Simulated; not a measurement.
# B2SO2: optical response, part 3 of 4

The task, for B2SO2: find the equilibrium cell, relax to small forces and stress and compute the optical spectrum.

DFT PBEsol, scalar-relativistic, plane waves, PAW. This is a trial structure built by rule; it need not be a known or stable form of this composition.

## 5. Tight relaxation for the response runs, with the smearing for a metal

The response runs start from a cell at rest, found with their own mesh and filling of the bands.

input.yaml

```yaml
crystal:
  lattice:
    - [2.5148568779, 0.0, 0.0]
    - [-1.2574284389, 2.1779299432, 0.0]
    - [0.0, 0.0, 8.1937512347]
  atoms:
    - { symbol: B, position: [0.6666666667, 0.3333333333, 0.7753576293] }
    - { symbol: B, position: [0.3333333333, 0.6666666667, 0.2246423707] }
    - { symbol: S, position: [0.0, 0.0, 0.0] }
    - { symbol: O, position: [0.3333333333, 0.6666666667, 0.7068467359] }
    - { symbol: O, position: [0.6666666667, 0.3333333333, 0.2931532641] }
basis:
  ecutwfc: 420
kpoints:
  mp_grid: { grid: [18, 18, 6] }
hamiltonian:
  xc: pbesol
scf:
  occupations: { method: fermi_dirac, width: 0.15 }
output:
  forces: true
  stress: true
  eigenvalues: true
relax:
  adjacent_minimum: "off"
  f_tol: 0.001
  max_steps: 60
  cell: { stress_tol: 0.01 }
```

Output:

```text
Warning: RAYON_NUM_THREADS=1 ignored (pool sized by the plan → 1); use --threads N
Engine: dft, x86_64-unknown-linux-gnu
Pseudopotentials: kind: paw
Pseudopotential: B, paw, valence charge 3, recommended cutoff 420 eV (normal), B.paw
Pseudopotential: S, paw, valence charge 6, recommended cutoff 420 eV (normal), S.paw
Pseudopotential: O, paw, valence charge 6, recommended cutoff 420 eV (normal), O.paw
Functional definition: PBEsol
  exchange = pbesol_x
  correlation = pbesol_c
Crystal: 5 atoms, lattice volume = 44.879 Å³
Basis set: ecut = 420 eV, 885 PW (Γ), exchange–correlation on 36×36×120 points (8 copies of the dense FFT grid, shifted against one another)
Bands: 17, of which v1, the nominal top of the filled ones, is band 12 counted from 1 (11 counted from 0)
Symmetry: 12 space group operations
Space group: P-3m1 (ITA 164), of the structure as read, at distance tolerance 3.6e-5 Å
k-points: 202 of 1944
Non-local potential: B, projectors of the file, l = 0: 2, l = 1: 2, l = 2: 1
Non-local potential: S, projectors of the file, l = 0: 2, l = 1: 2, l = 2: 2
Non-local potential: O, projectors of the file, l = 0: 2, l = 1: 2, l = 2: 1
PAW form: soft (Blöchl's): semilocal exchange-correlation on the pseudo side does not see the compensation charge
PAW frozen core: B, regenerated for the run's functional, and the local potential with it (the file was generated under x = pbe(κ = 0.804, μ = 0.2195149727645171), c = pbe(β = 0.06672455060314922))
PAW frozen core: S, regenerated for the run's functional, and the local potential with it (the file was generated under x = pbe(κ = 0.804, μ = 0.2195149727645171), c = pbe(β = 0.06672455060314922))
PAW frozen core: O, regenerated for the run's functional, and the local potential with it (the file was generated under x = pbe(κ = 0.804, μ = 0.2195149727645171), c = pbe(β = 0.06672455060314922))
PAW one-centre angular grid: B, 110 points (default); XC on 64 Gauss nodes
PAW one-centre angular grid: S, 110 points (default); XC on 64 Gauss nodes
PAW one-centre angular grid: O, 110 points (default); XC on 64 Gauss nodes
Initial density: superposition of atomic densities (neutral atoms: chi_scale 0, normalization atom), corrected by the library's trained network
Initial wavefunctions: pseudopotential atomic-orbital guess
Functional: x = pbesol(κ = 0.804, μ = 0.12345679012345678), c = pbesol(β = 0.046)
SCF iter   1: F=—  HF=-2310.599038 eV  |F-HF|=—  |Δ(HF+E_count)|=         —  Δρ=2.54e-2  dr2=1.02e0  ethr=1.77e-3  ⟨swp⟩=6.3  Hψ=20750  notcnv=0
preconditioner: auto → LDOS  [metal: Δε(μ)=0.141 eV  Ē_g=15.173 eV  σ=0.150 eV  W_gap=0.23  n_scr=6 (ndim 8)  ℏωp=27.2 eV  f_vac=0.106  D(μ)=1.11/eV (n_scr^D=4)  β→1.0]
SCF iter   2: F=—  HF=-2310.423472 eV  |F-HF|=—  |Δ(HF+E_count)|=   1.76e-1  Δρ=1.81e-2  dr2=1.41e-1  ethr=1.77e-3  ⟨swp⟩=2.9  Hψ=8102  notcnv=0
SCF iter   3: F=—  HF=-2310.388181 eV  |F-HF|=—  |Δ(HF+E_count)|=   3.53e-2  Δρ=6.20e-3  dr2=1.23e-2  ethr=5.86e-4  ⟨swp⟩=2.3  Hψ=7766  notcnv=0
SCF iter   4: F=—  HF=-2310.385135 eV  |F-HF|=—  |Δ(HF+E_count)|=   3.05e-3  Δρ=7.51e-4  dr2=2.99e-4  ethr=5.11e-5  ⟨swp⟩=2.1  Hψ=5188  notcnv=0
SCF iter   5: F=—  HF=-2310.385086 eV  |F-HF|=—  |Δ(HF+E_count)|=   4.95e-5  Δρ=2.03e-4  dr2=1.41e-5  ethr=1.25e-6  ⟨swp⟩=2.0  Hψ=5367  notcnv=0
SCF iter   6: F=—  HF=-2310.385096 eV  |F-HF|=—  |Δ(HF+E_count)|=   1.08e-5  Δρ=4.50e-5  dr2=7.12e-7  ethr=5.88e-8  ⟨swp⟩=2.5  Hψ=5391  notcnv=0
SCF iter   7: F=-2310.385097 eV  HF=-2310.385097 eV  |F-HF|=3.24e-9  |Δ(HF+E_count)|=   5.97e-8  Δρ=5.80e-6  dr2=9.96e-9  ethr=4.17e-10  ⟨swp⟩=7.3  Hψ=18347  notcnv=0
SCF 1 converged in 7 iterations: F = -2310.385097 eV  dr2 = 9.96e-9
relax step   1: F+E_penalty+E_count = -2310.38509655 eV  Δ(F+E_penalty+E_count) = +0.000e0 eV  max|allowed force component| = 6.075e-2 eV/Å  Δτ_max = 0.0000 Å  P = +0.283 GPa  Ω = 44.879 Å³  (7 SCF iters, dr2 threshold 1.00e-7 eV, accepted)
Crystal: 5 atoms, lattice volume = 44.868 Å³
Initial density: handed on by an earlier stage of this run
Initial wavefunctions: those handed on with the density
iter 1 solved again at ethr=9.20e-7 eV; its pass at ethr=3.10e-3 eV (dr2=2.21e-4 eV) is discarded
SCF iter   1: F=—  HF=-2310.385669 eV  |F-HF|=—  |Δ(HF+E_count)|=         —  Δρ=1.20e-3  dr2=2.25e-4  ethr=9.20e-7  ⟨swp⟩=2.8  Hψ=21675  notcnv=0
preconditioner: auto → LDOS  [metal: Δε(μ)=0.120 eV  Ē_g=15.364 eV  σ=0.150 eV  W_gap=0.20  n_scr=6 (ndim 8)  ℏωp=27.2 eV  f_vac=0.115  D(μ)=1.18/eV (n_scr^D=4)  β→1.0]
SCF iter   2: F=—  HF=-2310.385678 eV  |F-HF|=—  |Δ(HF+E_count)|=   8.50e-6  Δρ=5.21e-4  dr2=8.22e-5  ethr=9.20e-7  ⟨swp⟩=2.0  Hψ=5331  notcnv=0
SCF iter   3: F=—  HF=-2310.385659 eV  |F-HF|=—  |Δ(HF+E_count)|=   1.93e-5  Δρ=2.03e-4  dr2=1.21e-5  ethr=3.42e-7  ⟨swp⟩=2.0  Hψ=5582  notcnv=0
SCF iter   4: F=—  HF=-2310.385655 eV  |F-HF|=—  |Δ(HF+E_count)|=   3.26e-6  Δρ=4.77e-5  dr2=7.95e-7  ethr=5.06e-8  ⟨swp⟩=2.1  Hψ=4937  notcnv=0
SCF iter   5: F=-2310.385655 eV  HF=-2310.385655 eV  |F-HF|=2.27e-8  |Δ(HF+E_count)|=   1.93e-7  Δρ=8.83e-6  dr2=2.96e-8  ethr=2.08e-9  ⟨swp⟩=5.8  Hψ=15637  notcnv=0
SCF 2 converged in 5 iterations: F = -2310.385655 eV  dr2 = 2.96e-8
relax step   2: F+E_penalty+E_count = -2310.38565507 eV  Δ(F+E_penalty+E_count) = -5.585e-4 eV  max|allowed force component| = 6.050e-2 eV/Å  Δτ_max = 0.0058 Å  P = +0.025 GPa  Ω = 44.868 Å³  energy of the carried Pulay correction = +4.595e-5 eV  (5 SCF iters, dr2 threshold 5.00e-7 eV, accepted)
Crystal: 5 atoms, lattice volume = 44.838 Å³
iter 1 solved again at ethr=3.10e-6 eV; its pass at ethr=3.10e-3 eV (dr2=7.43e-4 eV) is discarded
SCF iter   1: F=—  HF=-2310.386427 eV  |F-HF|=—  |Δ(HF+E_count)|=         —  Δρ=2.02e-3  dr2=7.33e-4  ethr=3.10e-6  ⟨swp⟩=2.9  Hψ=22273  notcnv=0
preconditioner: auto → LDOS  [metal: Δε(μ)=0.061 eV  Ē_g=15.364 eV  σ=0.150 eV  W_gap=0.10  n_scr=6 (ndim 8)  ℏωp=27.2 eV  f_vac=0.113  D(μ)=1.21/eV (n_scr^D=4)  β→1.0]
SCF iter   2: F=—  HF=-2310.386391 eV  |F-HF|=—  |Δ(HF+E_count)|=   3.59e-5  Δρ=7.07e-4  dr2=1.60e-4  ethr=3.05e-6  ⟨swp⟩=2.0  Hψ=5173  notcnv=0
SCF iter   3: F=—  HF=-2310.386370 eV  |F-HF|=—  |Δ(HF+E_count)|=   2.13e-5  Δρ=3.91e-4  dr2=4.63e-5  ethr=6.67e-7  ⟨swp⟩=2.0  Hψ=5688  notcnv=0
SCF iter   4: F=—  HF=-2310.386358 eV  |F-HF|=—  |Δ(HF+E_count)|=   1.20e-5  Δρ=1.31e-4  dr2=5.86e-6  ethr=1.93e-7  ⟨swp⟩=2.4  Hψ=5394  notcnv=0
SCF iter   5: F=—  HF=-2310.386356 eV  |F-HF|=—  |Δ(HF+E_count)|=   1.60e-6  Δρ=3.57e-5  dr2=3.84e-7  ethr=2.44e-8  ⟨swp⟩=2.4  Hψ=5377  notcnv=0
SCF iter   6: F=-2310.386356 eV  HF=-2310.386356 eV  |F-HF|=2.93e-9  |Δ(HF+E_count)|=   1.08e-7  Δρ=3.43e-6  dr2=3.72e-9  ethr=9.81e-10  ⟨swp⟩=6.0  Hψ=16133  notcnv=0
SCF 3 converged in 6 iterations: F = -2310.386356 eV  dr2 = 3.72e-9
relax step   3: F+E_penalty+E_count = -2310.38635582 eV  Δ(F+E_penalty+E_count) = -7.008e-4 eV  max|allowed force component| = 2.267e-2 eV/Å  Δτ_max = 0.0116 Å  P = -0.235 GPa  Ω = 44.838 Å³  energy of the carried Pulay correction = +1.813e-4 eV  (6 SCF iters, dr2 threshold 2.35e-7 eV, accepted)
[... from here on, the SCF cycles and remarks between the steps are left out ...]
relax step   4: F+E_penalty+E_count = -2310.38681204 eV  Δ(F+E_penalty+E_count) = -4.562e-4 eV  max|allowed force component| = 1.289e-3 eV/Å  Δτ_max = 0.0048 Å  P = +0.044 GPa  Ω = 44.764 Å³  energy of the carried Pulay correction = +5.087e-4 eV  (4 SCF iters, dr2 threshold 2.75e-7 eV, accepted)
relax step   5: F+E_penalty+E_count = -2310.38673742 eV  Δ(F+E_penalty+E_count) = +7.462e-5 eV  max|allowed force component| = 4.301e-4 eV/Å  Δτ_max = 0.0003 Å  P = +0.008 GPa  Ω = 44.781 Å³  energy of the carried Pulay correction = +4.310e-4 eV  (4 SCF iters, dr2 threshold 6.38e-9 eV, accepted)
relax step   6: F+E_penalty+E_count = -2310.38666174 eV  Δ(F+E_penalty+E_count) = +7.568e-5 eV  max|allowed force component| = 2.231e-4 eV/Å  Δτ_max = 0.0008 Å  P = -0.007 GPa  Ω = 44.799 Å³  energy of the carried Pulay correction = +3.545e-4 eV  (5 SCF iters, dr2 threshold 6.02e-10 eV, accepted)
relax step   7: F+E_penalty+E_count = -2310.38635462 eV  Δ(F+E_penalty+E_count) = +3.071e-4 eV  max|allowed force component| = 3.676e-4 eV/Å  Δτ_max = 0.0000 Å  P = -0.023 GPa  Ω = 44.799 Å³  stress off target by 6.38e-2 GPa  SCF on the basis re-selected at this cell (its energy is not comparable with the rows above)  (5 SCF iters)
relax step   8: F+E_penalty+E_count = -2310.38598450 eV  Δ(F+E_penalty+E_count) = +3.701e-4 eV  max|allowed force component| = 2.577e-4 eV/Å  Δτ_max = 0.0046 Å  P = +0.049 GPa  Ω = 44.878 Å³  energy of the carried Pulay correction = -4.011e-4 eV  (6 SCF iters, dr2 threshold 1.02e-8 eV, accepted)
relax step   9: F+E_penalty+E_count = -2310.38560854 eV  Δ(F+E_penalty+E_count) = +3.760e-4 eV  max|allowed force component| = 2.203e-3 eV/Å  Δτ_max = 0.0042 Å  P = +0.010 GPa  Ω = 44.958 Å³  energy of the carried Pulay correction = -7.860e-4 eV  (6 SCF iters, dr2 threshold 9.74e-9 eV, accepted)
relax step  10: F+E_penalty+E_count = -2310.38557195 eV  Δ(F+E_penalty+E_count) = +3.658e-5 eV  max|allowed force component| = 6.520e-4 eV/Å  Δτ_max = 0.0004 Å  P = -0.003 GPa  Ω = 44.966 Å³  energy of the carried Pulay correction = -8.229e-4 eV  (5 SCF iters, dr2 threshold 4.91e-10 eV, accepted)
relax step  11: F+E_penalty+E_count = -2310.38643860 eV  Δ(F+E_penalty+E_count) = -8.666e-4 eV  max|allowed force component| = 8.161e-4 eV/Å  Δτ_max = 0.0000 Å  P = +0.011 GPa  Ω = 44.966 Å³  stress off target by 3.78e-2 GPa  SCF on the basis re-selected at this cell (its energy is not comparable with the rows above)  (6 SCF iters)
relax step  12: F+E_penalty+E_count = -2310.38609725 eV  Δ(F+E_penalty+E_count) = +3.414e-4 eV  max|allowed force component| = 4.411e-4 eV/Å  Δτ_max = 0.0038 Å  P = +0.005 GPa  Ω = 45.039 Å³  energy of the carried Pulay correction = -3.569e-4 eV  (6 SCF iters, dr2 threshold 3.58e-9 eV, accepted)
relax step  13: F+E_penalty+E_count = -2310.38578343 eV  Δ(F+E_penalty+E_count) = +3.138e-4 eV  max|allowed force component| = 1.759e-4 eV/Å  Δτ_max = 0.0036 Å  P = +0.001 GPa  Ω = 45.104 Å³  energy of the carried Pulay correction = -6.750e-4 eV  (6 SCF iters, dr2 threshold 3.45e-10 eV, accepted)
relax step  14: F+E_penalty+E_count = -2310.38644525 eV  Δ(F+E_penalty+E_count) = -6.618e-4 eV  max|allowed force component| = 1.084e-4 eV/Å  Δτ_max = 0.0000 Å  P = +0.007 GPa  Ω = 45.104 Å³  stress off target by 2.93e-2 GPa  SCF on the basis re-selected at this cell (its energy is not comparable with the rows above)  (6 SCF iters)
relax step  15: F+E_penalty+E_count = -2310.38601956 eV  Δ(F+E_penalty+E_count) = +4.257e-4 eV  max|allowed force component| = 1.277e-4 eV/Å  Δτ_max = 0.0046 Å  P = -0.002 GPa  Ω = 45.194 Å³  energy of the carried Pulay correction = -4.344e-4 eV  (6 SCF iters, dr2 threshold 2.15e-9 eV, accepted)
relax step  16: F+E_penalty+E_count = -2310.38645229 eV  Δ(F+E_penalty+E_count) = -4.327e-4 eV  max|allowed force component| = 1.400e-4 eV/Å  Δτ_max = 0.0000 Å  P = +0.002 GPa  Ω = 45.194 Å³  stress off target by 1.61e-2 GPa  SCF on the basis re-selected at this cell (its energy is not comparable with the rows above)  (6 SCF iters)
relax step  17: F+E_penalty+E_count = -2310.38615339 eV  Δ(F+E_penalty+E_count) = +2.989e-4 eV  max|allowed force component| = 1.490e-4 eV/Å  Δτ_max = 0.0034 Å  P = +0.003 GPa  Ω = 45.257 Å³  energy of the carried Pulay correction = -3.030e-4 eV  (6 SCF iters, dr2 threshold 6.44e-10 eV, accepted)
relax step  18: F+E_penalty+E_count = -2310.38646435 eV  Δ(F+E_penalty+E_count) = -3.110e-4 eV  max|allowed force component| = 1.153e-4 eV/Å  Δτ_max = 0.0000 Å  P = +0.006 GPa  Ω = 45.257 Å³  stress off target by 1.50e-2 GPa  SCF on the basis re-selected at this cell (its energy is not comparable with the rows above)  (5 SCF iters)
relax step  19: F+E_penalty+E_count = -2310.38625370 eV  Δ(F+E_penalty+E_count) = +2.107e-4 eV  max|allowed force component| = 1.265e-4 eV/Å  Δτ_max = 0.0022 Å  P = -0.002 GPa  Ω = 45.301 Å³  energy of the carried Pulay correction = -2.125e-4 eV  (6 SCF iters, dr2 threshold 5.66e-10 eV, accepted)
iter 1 solved again at ethr=1.56e-7 eV; its pass at ethr=3.10e-3 eV (dr2=3.74e-5 eV) is discarded
SCF iter   1: F=—  HF=-2310.386477 eV  |F-HF|=—  |Δ(HF+E_count)|=         —  Δρ=4.30e-5  dr2=2.62e-8  ethr=1.56e-7  ⟨swp⟩=3.7  Hψ=30729  notcnv=0
preconditioner: auto → LDOS  [metal: Δε(μ)=0.098 eV  Ē_g=15.384 eV  σ=0.150 eV  W_gap=0.16  n_scr=6 (ndim 8)  ℏωp=27.0 eV  f_vac=0.122  D(μ)=1.24/eV (n_scr^D=4)  β→1.0]
SCF iter   2: F=—  HF=-2310.386506 eV  |F-HF|=—  |Δ(HF+E_count)|=   2.97e-5  Δρ=4.73e-6  dr2=6.13e-9  ethr=1.09e-10  ⟨swp⟩=3.0  Hψ=7335  notcnv=0
SCF iter   3: F=—  HF=-2310.386506 eV  |F-HF|=—  |Δ(HF+E_count)|=   2.62e-9  Δρ=2.70e-6  dr2=2.01e-9  ethr=2.56e-11  ⟨swp⟩=2.0  Hψ=5768  notcnv=0
SCF iter   4: F=—  HF=-2310.386506 eV  |F-HF|=—  |Δ(HF+E_count)|=  9.77e-10  Δρ=9.38e-7  dr2=2.38e-10  ethr=8.36e-12  ⟨swp⟩=2.3  Hψ=5128  notcnv=0
SCF iter   5: F=—  HF=-2310.386506 eV  |F-HF|=—  |Δ(HF+E_count)|=  5.87e-11  Δρ=1.82e-7  dr2=9.18e-12  ethr=1.00e-12  ⟨swp⟩=2.1  Hψ=5221  notcnv=0
SCF iter   6: F=-2310.386506 eV  HF=-2310.386506 eV  |F-HF|=9.09e-13  |Δ(HF+E_count)|=  3.64e-12  Δρ=1.46e-8  dr2=6.74e-14  ethr=1.00e-12  ⟨swp⟩=6.5  Hψ=17360  notcnv=0
SCF 20 converged in 6 iterations: F = -2310.386506 eV  dr2 = 6.74e-14
relax step  20: F+E_penalty+E_count = -2310.38650645 eV  Δ(F+E_penalty+E_count) = -2.528e-4 eV  max|allowed force component| = 1.108e-4 eV/Å  Δτ_max = 0.0000 Å  P = +0.000 GPa  Ω = 45.301 Å³  stress off target by 8.22e-3 GPa  SCF on the basis re-selected at this cell (its energy is not comparable with the rows above)  (6 SCF iters)
basis re-selected at this cell: Δ(F+E_penalty+E_count) = -2.528e-4 eV, ΔP = +0.002 GPa vs the last step (what re-selecting the basis moved, of the pressure what is left beyond the Pulay correction that the steps carried, after the strain that the cell walked since its last selection, with what the two solves' SCF thresholds leave and, on support functions, any second-order correction that the steps lacked; it is no measure of the basis error at this ecutwfc). This SCF's stress stands 8.22e-3 GPa from its target on what of the cell is left free (relax.cell.stress_tol is 1.00e-2 GPa) and its largest allowed force component is 1.11e-4 eV/Å (relax.f_tol is 1.00e-3 eV/Å): within both
SCF converged after 6 iterations
Free energy (F): -2310.386506 eV
Harris-Foulkes:  -2310.386506 eV  (|F-HF|=9.09e-13)
Internal energy: -2310.294691 eV  (E = F + TS)
E sigma→0 (E₀):  -2310.340598 eV
Entropy (-TS):   -0.091816 eV (-18.363 meV/atom)
Fermi energy:    11.147998 eV
--- Per-component energies (eV) ---
  E_band       = -9.980845
  E_kinetic    = 557.278312
  E_local      = -1085.529084  (includes V_loc(G=0)·N_el)
  E_nonlocal   = 147.716283
  E_hartree    = 402.071445
  E_xc         = -306.303760
  E_vxc        = -351.440340  (∫ρ·V_xc dr)
  E_paw        = -1039.928907  (= ΣΔE_a)
  E_vpaw       = -82.153832  (= ΣTr[D̂ρ^β])
  E_aug_tail   = 0.004932  (compensation charges beyond the density's cutoff)
  E_ewald      = -985.765858
  E_core_change = 0.161947  (= ΣΔE_core)
  E_smearing   = -0.091816  (= −TS)
  E_closure    = 0.000000  (closes the sum)
  Σ components = -2310.386506   (vs F -2310.386506, Δ=0.00e0)
--- Forces (eV/Å), atoms counted from 1 ---
  atom   1  B     -0.00000000    -0.00000000     0.00011085
  atom   2  B     -0.00000000     0.00000000    -0.00011085
  atom   3  S      0.00000000    -0.00000000     0.00000000
  atom   4  O      0.00000000     0.00000000     0.00002871
  atom   5  O      0.00000000    -0.00000000    -0.00002871
  max |Σ_I F_I| component: 2.13e-16 eV/Å
--- Stress (GPa, compression-positive) ---
       -0.003680       0.000000       0.000000
        0.000000      -0.003680       0.000000
        0.000000       0.000000       0.008216
  P = ⅓ Tr σ = 0.0003 GPa (0.003 kbar)
--- Band table (eV; the first three rows and the last of 202) ---
  k-point 0: bands = ["-14.8820", "-14.7991", "-8.0227", "-1.3348", "1.5589", "3.7236", "3.7236", "3.7287", "3.7287", "5.4784", "11.1075", "14.6130", "14.6130", "14.6869", "15.0074", "16.4596", "16.4596"]
  k-point 1: bands = ["-14.8778", "-14.8035", "-8.0207", "-1.3684", "1.6495", "3.7241", "3.7241", "3.7283", "3.7283", "5.3642", "11.2482", "14.4876", "14.6132", "14.6132", "15.1081", "16.4582", "16.4582"]
  k-point 2: bands = ["-14.8672", "-14.8145", "-8.0166", "-1.4318", "1.8387", "3.7245", "3.7245", "3.7272", "3.7272", "5.1313", "11.5505", "14.1660", "14.6136", "14.6136", "15.2063", "16.4554", "16.4554"]
  k-point 201: bands = ["-12.2018", "-12.2018", "-2.5203", "-1.8043", "-1.7733", "-1.7733", "0.2132", "2.5004", "2.5004", "4.1679", "4.1679", "7.7000", "10.8702", "10.8702", "16.1356", "18.4053", "18.4053"]
--- Relaxed structure (14 steps of the walk, 14 accepted, 6 SCFs on fresh bases) ---
  F+E_penalty+E_count = -2310.38650645 eV   max|allowed force component| = 1.108e-4 eV/Å   (the final SCF, on the basis selected at the relaxed cell)
  cell:  # Å, volume = 45.3010 Å³
    - [2.511423892531395, -2.8828136223959363e-11, 1.0058276592688504e-18]
    - [-1.2557119462407318, 2.1749568906178016, -5.029138296244471e-19]
    - [3.2771255085515264e-18, -1.99716730305839e-31, 8.293489542854264]
  atoms:
    - { symbol: B, position: [0.6666666666666667, 0.3333333333333334, 0.7751707224688805] }
    - { symbol: B, position: [0.33333333333333337, 0.6666666666666667, 0.22482927753111964] }
    - { symbol: S, position: [-1.2998542832880987e-33, 4.953519099879317e-33, -7.806916068643233e-20] }
    - { symbol: O, position: [0.33333333333333337, 0.6666666666666667, 0.7081293458538952] }
    - { symbol: O, position: [0.6666666666666667, 0.3333333333333334, 0.291870654146105] }
```

Run time: 99 s. Hardware: 1 thread of an x86-64 CPU, shared host; peak memory 0.49 GiB.

Relaxation path:

| step | energy from step 1 (eV/cell) | largest force component (eV/Å) | pressure (GPa) | volume (Å³) |
| --- | --- | --- | --- | --- |
| 1 | 0.0000 | 0.0607 | 0.28 | 44.88 |
| 2 | -0.0006 | 0.0605 | 0.03 | 44.87 |
| 3 | -0.0013 | 0.0227 | -0.24 | 44.84 |
| 4 | -0.0017 | 0.0013 | 0.04 | 44.76 |
| 5 | -0.0016 | 0.0004 | 0.01 | 44.78 |
| 6 | -0.0016 | 0.0002 | -0.01 | 44.80 |
| 7 | -0.0013 | 0.0004 | -0.02 | 44.80 |
| 8 | -0.0009 | 0.0003 | 0.05 | 44.88 |
| 9 | -0.0005 | 0.0022 | 0.01 | 44.96 |
| 10 | -0.0005 | 0.0007 | 0.00 | 44.97 |
| 11 | -0.0013 | 0.0008 | 0.01 | 44.97 |
| 12 | -0.0010 | 0.0004 | 0.01 | 45.04 |
| 13 | -0.0007 | 0.0002 | 0.00 | 45.10 |
| 14 | -0.0013 | 0.0001 | 0.01 | 45.10 |
| 15 | -0.0009 | 0.0001 | 0.00 | 45.19 |
| 16 | -0.0014 | 0.0001 | 0.00 | 45.19 |
| 17 | -0.0011 | 0.0001 | 0.00 | 45.26 |
| 18 | -0.0014 | 0.0001 | 0.01 | 45.26 |
| 19 | -0.0012 | 0.0001 | 0.00 | 45.30 |
| 20 | -0.0014 | 0.0001 | 0.00 | 45.30 |

Step 1 is the start. Steps 7, 11, 14, 16, 18, 20 each repeat the geometry before them on a plane-wave basis chosen anew, so the energy can jump there without any move.

|  | before | after | change |
| --- | --- | --- | --- |
| a (Å) | 2.515 | 2.511 | -0.1 % |
| b (Å) | 2.515 | 2.511 | -0.1 % |
| c (Å) | 8.194 | 8.293 | +1.2 % |
| volume (Å³/atom) | 8.98 | 9.06 | +0.9 % |
| shortest distance (Å) | 1.557 | 1.553 | -0.2 % |
| space group (0.01 Å) | P-3m1 | P-3m1 | same |

The run keeps the 12 symmetry operations of the start, so it could not have lowered the symmetry.

(Part 3 of 4 ends here.)
